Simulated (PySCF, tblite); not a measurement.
# C₃H₁₂Ge₂Si: geometry, infrared bands and NMR shifts

What infrared bands and NMR shifts should C₃H₁₂Ge₂Si (`C=[CH][GeH2][CH2][SiH2][GeH3]`) show?

Programs: tblite 0.8.0 and PySCF 2.14.0, with density-fitted response routines of our own. Each step states its level of theory. These are calculated values for one molecule in the gas phase, unless marked as measured. Atoms are numbered from 0 throughout.

### Step 1. The molecule as given

18 atoms, charge 0, multiplicity 1; geometry from: force field or distance geometry start.

Bonds of the start (Å): C0–C1 1.31, C1–Ge2 1.90, Ge2–C3 1.95, C3–Si4 1.86, Si4–Ge5 2.32, C0–H6 1.09, C0–H7 1.10, C1–H8 1.11, Ge2–H9 1.56, Ge2–H10 1.55, C3–H11 1.11, C3–H12 1.10, Si4–H13 1.49, Si4–H14 1.45, Ge5–H15 1.56, Ge5–H16 1.56, Ge5–H17 1.54.

### Step 2. Relaxing the molecule with GFN2-xTB

Job settings and geometry (Å):

```
{"job": {"kind": "relax", "xc": "GFN2-xTB", "basis": "xTB"}, "charge": 0, "multiplicity": 1}
C     -3.286100     1.021100     0.154700
C     -2.050300     0.610400     0.327100
Ge    -1.351200    -1.057800    -0.263800
C      0.329300    -0.877700    -1.227200
Si     1.792900    -0.880500    -0.076800
Ge     2.870300     1.148500    -0.373900
H     -4.051600     0.451200    -0.365900
H     -3.534400     2.014300     0.568200
H     -1.349000     1.270700     0.880500
H     -2.352900    -1.632000    -1.310100
H     -1.256200    -2.054800     0.920400
H      0.313600     0.004500    -1.903000
H      0.384100    -1.768200    -1.877700
H      2.730400    -1.950900    -0.524300
H      1.455000    -1.088300     1.316000
H      4.391000     1.041800    -0.023800
H      2.762400     1.462800    -1.899600
H      2.193900     2.291200     0.402600
```

Started as:

```bash
$ OMP_NUM_THREADS=1 python probes_run.py task.json out
```

This one command runs all jobs of the session in turn.

The program printed:

```text
step      E/eV     max force
  0    -490.93479    1.294
  1    -491.04516    0.764
  2    -491.11178    0.637
  3    -491.15648    0.533
  4    -491.20141    0.483
  5    -491.22259    0.339
  6    -491.24482    0.357
  7    -491.25952    0.304
  8    -491.27140    0.322
  9    -491.27823    0.225
 10    -491.28253    0.165
 11    -491.28519    0.122
 12    -491.28733    0.113
 13    -491.28926    0.104
 14    -491.29108    0.130
 15    -491.29264    0.116
 16    -491.29371    0.062
 17    -491.29432    0.057
 18    -491.29474    0.053
 19    -491.29522    0.061
 20    -491.29578    0.062
 21    -491.29637    0.063
 22    -491.29690    0.068
 23    -491.29742    0.056
 24    -491.29807    0.085
 25    -491.29894    0.095
 26    -491.29992    0.089
 27    -491.30075    0.070
 28    -491.30141    0.061
 29    -491.30202    0.066
 30    -491.30266    0.065
 31    -491.30325    0.062
 32    -491.30375    0.060
 33    -491.30424    0.060
 34    -491.30475    0.056
 35    -491.30525    0.053
 36    -491.30563    0.047
 37    -491.30596    0.040
 38    -491.30635    0.050
 39    -491.30687    0.054
 40    -491.30734    0.048
 41    -491.30764    0.036
 42    -491.30782    0.035
 43    -491.30803    0.038
 44    -491.30839    0.059
 45    -491.30893    0.073
 46    -491.30946    0.062
 47    -491.30983    0.037
 48    -491.31010    0.031
 49    -491.31035    0.042
 50    -491.31065    0.053
 51    -491.31095    0.046
 52    -491.31124    0.041
 53    -491.31156    0.043
 54    -491.31199    0.051
 55    -491.31253    0.067
 56    -491.31297    0.052
 57    -491.31322    0.029
 58    -491.31338    0.030
 59    -491.31357    0.036
 60    -491.31392    0.058
 61    -491.31446    0.065
 62    -491.31506    0.060
 63    -491.31559    0.067
 64    -491.31615    0.063
 65    -491.31697    0.079
 66    -491.31834    0.105
 67    -491.32020    0.104
 68    -491.32202    0.120
 69    -491.32374    0.145
 70    -491.32466    0.200
 71    -491.32734    0.145
 72    -491.32967    0.108
 73    -491.33293    0.092
 74    -491.33429    0.094
 75    -491.33568    0.102
 76    -491.33750    0.092
 77    -491.33961    0.088
 78    -491.34055    0.113
 79    -491.34207    0.113
 80    -491.34356    0.113
 81    -491.34569    0.078
 82    -491.34661    0.070
 83    -491.34759    0.063
 84    -491.34823    0.067
 85    -491.34884    0.051
 86    -491.34944    0.053
 87    -491.35002    0.048
 88    -491.35040    0.044
 89    -491.35069    0.041
 90    -491.35103    0.044
 91    -491.35153    0.057
 92    -491.35211    0.053
 93    -491.35271    0.046
 94    -491.35327    0.052
 95    -491.35384    0.045
 96    -491.35459    0.065
 97    -491.35549    0.080
 98    -491.35638    0.112
 99    -491.35728    0.088
100    -491.35831    0.050
101    -491.35894    0.045
102    -491.35972    0.058
103    -491.36054    0.069
104    -491.36125    0.064
105    -491.36186    0.062
106    -491.36235    0.049
107    -491.36277    0.046
108    -491.36319    0.052
109    -491.36362    0.057
110    -491.36405    0.054
111    -491.36453    0.048
112    -491.36515    0.051
113    -491.36586    0.071
114    -491.36646    0.065
115    -491.36679    0.030
116    -491.36697    0.028
117    -491.36715    0.034
118    -491.36742    0.044
119    -491.36777    0.047
120    -491.36811    0.037
121    -491.36836    0.027
122    -491.36855    0.024
123    -491.36871    0.030
124    -491.36888    0.033
125    -491.36907    0.031
126    -491.36926    0.028
127    -491.36941    0.023
128    -491.36954    0.028
129    -491.36969    0.027
130    -491.36990    0.030
131    -491.37014    0.030
132    -491.37033    0.026
133    -491.37045    0.020
134    -491.37053    0.022
135    -491.37063    0.023
136    -491.37076    0.029
137    -491.37096    0.034
138    -491.37125    0.037
139    -491.37168    0.047
140    -491.37228    0.048
141    -491.37304    0.076
142    -491.37379    0.080
143    -491.37438    0.074
144    -491.37486    0.049
145    -491.37536    0.051
146    -491.37599    0.085
147    -491.37682    0.097
148    -491.37789    0.091
149    -491.37870    0.099
150    -491.38025    0.098
151    -491.38205    0.132
152    -491.38394    0.143
153    -491.38581    0.106
154    -491.38715    0.117
155    -491.38834    0.120
156    -491.38924    0.119
157    -491.39024    0.066
158    -491.39116    0.074
159    -491.39169    0.061
160    -491.39234    0.056
161    -491.39303    0.049
162    -491.39360    0.061
163    -491.39416    0.056
164    -491.39459    0.041
165    -491.39487    0.042
166    -491.39510    0.037
167    -491.39537    0.041
168    -491.39577    0.058
169    -491.39634    0.072
170    -491.39685    0.061
171    -491.39742    0.045
172    -491.39781    0.036
173    -491.39798    0.025
174    -491.39806    0.034
175    -491.39820    0.022
176    -491.39828    0.015
177    -491.39836    0.021
178    -491.39846    0.029
179    -491.39861    0.032
180    -491.39877    0.027
181    -491.39895    0.028
182    -491.39909    0.028
183    -491.39921    0.028
184    -491.39930    0.020
185    -491.39936    0.017
186    -491.39943    0.019
187    -491.39958    0.021
188    -491.39982    0.027
189    -491.40012    0.033
190    -491.40039    0.036
191    -491.40063    0.036
192    -491.40090    0.038
193    -491.40127    0.034
194    -491.40170    0.049
195    -491.40209    0.054
196    -491.40246    0.046
197    -491.40280    0.052
198    -491.40312    0.048
199    -491.40335    0.059
200    -491.40357    0.032
201    -491.40378    0.023
202    -491.40396    0.033
203    -491.40419    0.037
204    -491.40434    0.032
205    -491.40445    0.018
206    -491.40453    0.014
207    -491.40458    0.013
208    -491.40464    0.015
209    -491.40469    0.016
210    -491.40477    0.017
211    -491.40487    0.021
212    -491.40498    0.027
213    -491.40510    0.029
214    -491.40520    0.025
215    -491.40530    0.023
216    -491.40541    0.025
217    -491.40552    0.023
218    -491.40562    0.028
219    -491.40569    0.020
220    -491.40572    0.014
221    -491.40574    0.009
```

Along the way: (not every step is listed)

```csv
step,energy from step 0 (eV),largest force (eV/Å)
0,0.0000,1.2943
1,-0.1104,0.7635
2,-0.1770,0.6372
3,-0.2217,0.5329
4,-0.2666,0.4828
5,-0.2878,0.3386
6,-0.3100,0.3573
7,-0.3247,0.3043
8,-0.3366,0.3222
28,-0.3666,0.0606
48,-0.3753,0.0310
68,-0.3872,0.1196
88,-0.4156,0.0440
108,-0.4284,0.0524
128,-0.4347,0.0277
148,-0.4431,0.0911
168,-0.4610,0.0584
188,-0.4650,0.0268
208,-0.4698,0.0154
216,-0.4706,0.0255
217,-0.4707,0.0226
218,-0.4708,0.0280
219,-0.4709,0.0202
220,-0.4709,0.0145
221,-0.4709,0.0086
```

Close pairs (by a distance rule), those that changed most:

```csv
bond,before (Å),after (Å),change (Å)
Ge5–H15,1.564,1.502,-0.062
Ge5–H16,1.561,1.503,-0.059
Ge2–H9,1.558,1.511,-0.047
C1–Ge2,1.903,1.949,+0.046
Ge2–H10,1.551,1.509,-0.042
C3–Si4,1.862,1.898,+0.037
Ge5–H17,1.538,1.503,-0.036
Ge2–C3,1.945,1.975,+0.029
```

The next job starts from the end point, and lists it.

### Step 3. Harmonic vibrations with GFN2-xTB

Job settings and geometry (Å):

```
{"job": {"kind": "ir", "xc": "GFN2-xTB", "basis": "xTB"}, "charge": 0, "multiplicity": 1}
C     -2.511824     1.500550    -0.203465
C     -1.563693     0.695115     0.245328
Ge    -1.371225    -1.168431    -0.292414
C      0.319519    -1.486283    -1.262165
Si     1.849435    -1.036886    -0.232217
Ge     2.053555     1.280400    -0.019514
H     -3.259216     1.148324    -0.898594
H     -2.592550     2.534761     0.096544
H     -0.830605     1.083547     0.945018
H     -2.552379    -1.555051    -1.151971
H     -1.409235    -2.061007     0.923103
H      0.308224    -0.903130    -2.183334
H      0.363498    -2.536186    -1.548320
H      3.040862    -1.579682    -0.900190
H      1.754951    -1.668725     1.090663
H      3.431996     1.798266    -0.316575
H      1.181333     2.115332    -0.913838
H      1.778593     1.845404     1.345527
```

The program printed:

```text
mode    cm-1     km/mol
  1      25.0      0.51
  2      38.7      0.11
  3      71.1      0.57
  4     111.7      0.70
  5     123.5      0.56
  6     134.6      0.85
  7     192.2      4.83
  8     257.5      1.83
  9     346.2     46.43
 10     358.6     13.21
 11     390.6     25.10
 12     416.6     47.07
 13     439.8     17.70
 14     470.2     11.71
 15     523.3     15.98
 16     561.6     10.80
 17     599.6     15.98
 18     628.5     59.82
 19     654.6    349.42
 20     678.1    138.79
 21     740.2    543.98
 22     766.5    438.67
 23     781.0    191.65
 24     835.8    158.72
 25     840.8    127.25
 26     894.4    129.36
 27     899.2    121.96
 28     915.3     21.30
 29     991.5     12.20
 30     994.3      1.34
 31    1023.7     15.42
 32    1088.9     57.04
 33    1248.6      3.61
 34    1402.3      2.07
 35    1429.7      0.55
 36    1657.6      7.74
 37    1901.7    328.45
 38    1916.8    255.87
 39    1969.8    405.29
 40    2006.2    542.99
 41    2011.6    528.40
 42    2197.0    462.18
 43    2201.7    242.45
 44    2960.7     32.99
 45    2974.5     22.29
 46    2993.5     65.24
 47    3062.5     27.25
 48    3084.1     43.04
```

The strongest bands and the atoms that carry them (share of the mass-weighted mode):

```
cm⁻¹  km/mol                                  atoms
 655   349.4            H9 31 %, H10 22 %, H14 13 %
 740   544.0  H10 24 %, C3 20 %, H11 13 %, H14 12 %
 766   438.7            C3 25 %, H14 21 %, H13 18 %
1902   328.4                      H9 64 %, H10 35 %
1970   405.3                      H10 63 %, H9 34 %
2006   543.0                     H17 56 %, H16 40 %
2012   528.4                     H15 68 %, H16 25 %
2197   462.2                     H13 82 %, H14 14 %
```

### Step 4. Nuclear shieldings: PBE0/pcSseg-1

Settings changed since step 3:

```diff
@@ -1,2 +1,2 @@
-{"job": {"kind": "ir", "xc": "GFN2-xTB", "basis": "xTB"}, "charge": 0, "multiplicity": 1}
+{"job": {"kind": "nmr", "xc": "PBE0", "basis": "pcSseg-1"}, "charge": 0, "multiplicity": 1}
 C     -2.511824     1.500550    -0.203465
```

Level: GIAO PBE0/pcSseg-1 NMR shielding, non-relativistic, gas phase.

The program printed:

```text
coarse grid: 66448 points
cycle   1  E = -4563.6312804426  dE = -1.091e+00  |g| = 1.225e+00  |ddm| = 3.950e+00
cycle   2  E = -4563.5871388461  dE =  4.414e-02  |g| = 1.227e+00  |ddm| = 1.171e+00
cycle   3  E = -4563.7373002426  dE = -1.502e-01  |g| = 1.226e-01  |ddm| = 7.828e-01
cycle   4  E = -4563.7396266824  dE = -2.326e-03  |g| = 4.191e-02  |ddm| = 1.369e-01
cycle   5  E = -4563.7401029394  dE = -4.763e-04  |g| = 7.175e-03  |ddm| = 4.486e-02
cycle   6  E = -4563.7401150999  dE = -1.216e-05  |g| = 1.848e-03  |ddm| = 8.874e-03
cycle   7  E = -4563.7401158285  dE = -7.285e-07  |g| = 9.743e-04  |ddm| = 2.477e-03
final grid: 136096 points
cycle   8  E = -4563.7401140892  dE =  4.284e-07  |g| = 1.701e-03  |ddm| = 2.893e-03
cycle   9  E = -4563.7401124798  dE =  1.609e-06  |g| = 3.015e-03  |ddm| = 3.425e-03
cycle  10  E = -4563.7401148227  dE = -2.343e-06  |g| = 1.129e-04  |ddm| = 2.237e-03
cycle  11  E = -4563.7401148250  dE = -2.233e-09  |g| = 1.096e-05  |ddm| = 9.757e-05
cycle  12  E = -4563.7401148250  dE = -2.728e-11  |g| = 3.017e-06  |ddm| = 1.741e-05
converged SCF energy = -4563.7401148250

GIAO shielding tensors (ppm)
atom      isotropic    diamagn.    paramagn.     s11        s22        s33       span
  0 C       44.661     252.987    -208.326    -79.336     53.434    159.886    239.223
  1 C       44.406     261.052    -216.647    -73.642     32.086    174.773    248.416
  2 Ge    1454.784    2755.351   -1300.567   1370.582   1453.993   1539.776    169.195
  3 C      194.644     255.611     -60.967    183.779    193.986    206.168     22.389
  4 Si     420.200     879.806    -459.607    393.016    398.680    468.903     75.887
  5 Ge    1706.818    2759.101   -1052.283   1665.417   1707.560   1747.477     82.060
  6 H       25.504      30.629      -5.125     21.399     24.120     30.995      9.596
  7 H       25.249      29.896      -4.647     21.501     24.170     30.076      8.575
  8 H       25.168      35.186     -10.018     21.203     25.194     29.108      7.905
  9 H       27.363      29.866      -2.503     20.871     22.087     39.132     18.261
 10 H       27.411      29.689      -2.277     21.283     22.388     38.563     17.279
 11 H       31.647      32.096      -0.449     27.087     29.094     38.760     11.673
 12 H       31.491      29.614       1.877     24.832     28.563     41.079     16.246
 13 H       27.253      28.392      -1.139     22.511     25.367     33.880     11.368
 14 H       27.468      28.994      -1.526     23.881     25.808     32.717      8.836
 15 H       28.584      29.660      -1.076     21.552     22.435     41.764     20.212
 16 H       28.656      31.510      -2.853     21.448     25.018     39.504     18.056
 17 H       28.544      30.840      -2.295     22.024     23.470     40.139     18.115
```

It took 46 s on 1 thread of Arm Neoverse V2, shared host; peak memory 1 GiB.

The references, computed at this level on geometries of the same kind, shield at (ppm): 1H TMS 31.72, 13C TMS 186.9, 29Si TMS 349.2, 73Ge GeMe4 1331. Their shielding less the atom's gives the shift. The references are single molecules in the gas phase. Atoms listed in one row are averaged.

```csv
atoms,environment,σ (ppm),δ (ppm)
C1,alkene CH,44.4,142.5
C0,terminal =CH2 carbon,44.7,142.3
C3,sp3 CH2 bonded to Ge and Si,194.6,-7.7
H8,hydrogen on an alkene CH,25.17,6.55
H7,hydrogen on a terminal =CH2 carbon,25.25,6.47
H6,hydrogen on a terminal =CH2 carbon,25.50,6.21
"H13, H14","hydrogen on a silicon bonded to C, Ge",27.36,4.36
"H9, H10",hydrogen on a germanium bonded to 2 C,27.39,4.33
"H15, H16, H17",hydrogen on a germanium bonded to Si,28.59,3.12
"H11, H12",hydrogen on an sp3 CH2 bonded to Ge and Si,31.57,0.15
Ge2,"germanium bonded to 2 C, 2 H",1455,-124
Ge5,"germanium bonded to Si, 3 H",1707,-376
Si4,"silicon bonded to C, Ge, 2 H",420.2,-71.0
```

The run also stored atomic charges by several schemes (e):

```csv
atoms,Mulliken,IAO,Hirshfeld,ESP fit
C0,-0.12,-0.28,-0.09,-0.33
C1,-0.52,-0.38,-0.13,-0.27
Ge2,0.48,0.64,0.34,0.41
C3,-0.78,-0.78,-0.24,-0.52
Si4,0.53,0.49,0.25,0.41
Ge5,-0.24,0.15,0.19,-0.01
```

Mayer bond orders: C0–C1 1.97, C1–Ge2 0.89, Ge2–C3 0.95, C3–Si4 0.90, Si4–Ge5 0.89.

The fields below are evaluated on a grid from the run's orbitals.

Frontier orbitals at PBE0/pcSseg-1, with the share of their density that lies nearest to each atom:

```csv
orbital,energy (eV),lies on
HOMO,-7.90,"C0, C1 about 30 % each; C3 10 %"
LUMO,-0.48,"C0, C1 about 21 % each; H6, H7, H8 about 6 % each"
```

ELF in a plane through or near 8 of the atoms.

Ten even steps from '0' (0.00) to '9' (1.00):
```
0000000000000000000000000000
0000000000000000000000000000
0000000000000000000000000000
0000024200000000000000000000
0000599951122100000698300000
0001999962267610002999810000
0001899826428600014899600000
0000157516415201467426310000
0000001432243002579329851000
0000001489851003666479982000
0000478621342112563017850000
0005999920497663113200000000
0005999963882582116881000000
0002999843673574259999200000
0000266100699842389999200000
0000000001899920049994000000
0000000000388400002310000000
0000000000000000000000000000
0000000000000000000000000000
0000000000000000000000000000
```
The map spans 12.0 Å across and 10.5 Å up, centred on the molecule. Atoms in the plane (x, y in Å): C0 (2.7, 1.1), C3 (-0.6, -1.6), Ge5 (-1.8, 1.6), H7 (3.0, 2.1), H9 (2.3, -2.1), H12 (-0.8, -2.7), H13 (-3.3, -1.2), H15 (-3.1, 2.3).

log10 of the density (e/Å³) in the same plane.

Ten even steps from ' ' (-4.0) to '@' (1.3):
```
                                                        
              ..........                                
        ..::::::::::::::::::..                          
      ..::----==------------::..    ..::::::..          
    ..::--==++++++++++++====--::::::--======--::..      
    ..::==++**##**********++==------==++****++--::      
    ..--==++**##%%@@@@##**++======++**######++==::..    
    ..::--==++**##@@@@##**++==++++**####%%##**==--..    
    ..::--==++****####**++====++**####%%%%##**++--::    
    ..::--====**********++====++****########**++--::    
    ..::==++************++++++********++++++++==::..    
  ..::--==**################****##****++====--::..      
  ..::--++**####****####%%##########****++==--::..      
    ..--==++****++****##%%####**########**==--::        
    ..::----========**######**++++****##**==--..        
        ..::::::--==++******++======++++==--::..        
              ....::--======------------::::..          
                  ..::::::::::....::::::..              
                                                        
                                                        
```
The map spans 12.0 Å across and 10.5 Å up, centred on the molecule. Atoms in the plane (x, y in Å): C0 (2.7, 1.1), C3 (-0.6, -1.6), Ge5 (-1.8, 1.6), H7 (3.0, 2.1), H9 (2.3, -2.1), H12 (-0.8, -2.7), H13 (-3.3, -1.2), H15 (-3.1, 2.3).

On the surface of density 0.002 e/bohr³ the electrostatic potential runs from -0.47 V near C0 to 1.00 V near H8.

### Step 5. What came out

| quantity | value |
| --- | --- |
| strongest single infrared mode (GFN2-xTB) | 740 cm⁻¹, 544 km/mol |
| zero-point energy (GFN2-xTB) | 75.5 kcal/mol |
| 13C shifts against TMS (PBE0/pcSseg-1) | 142.5, 142.3, -7.7 ppm |
| 1H shifts against TMS (PBE0/pcSseg-1, means over atoms taken as alike) | 6.55, 6.47, 6.21, 4.36, 4.33, 3.12, 0.15 ppm |
| 73Ge shifts against GeMe4 (PBE0/pcSseg-1) | -124, -376 ppm |
| 29Si shifts against TMS (PBE0/pcSseg-1) | -71.0 ppm |
| surface potential, least and greatest | -0.47 V and 1.00 V |

What this shows: Relaxing lowered the energy by 0.471 eV in 221 steps; the close pair that moved most is Ge5–H15, from 1.564 to 1.502 Å. All 48 modes are real, so the xTB geometry is a minimum. The strongest single mode, at 740 cm⁻¹, is spread over many atoms; the largest shares are those of H10, C3. Unscaled tight-binding wavenumbers are off by several per cent, some by more. Its intensities can rank the bands wrongly. C1 (alkene CH) lies farthest downfield among carbon, at 142.5 ppm; an sp2 carbon of a C=C bond. H8 (hydrogen on an alkene CH) lies farthest downfield among hydrogen, at 6.55 ppm; a vinylic proton, deshielded by the sp2 carbon and the C=C anisotropy. At PBE0/pcSseg-1, counted by nearest atom on the grid, the HOMO lies on C0, C1 about 30 % each; C3 10 %, the LUMO on C0, C1 about 21 % each; H6, H7, H8 about 6 % each. Spin-orbit coupling is left out, which matters for shieldings and couplings at and beside the heavy atoms.
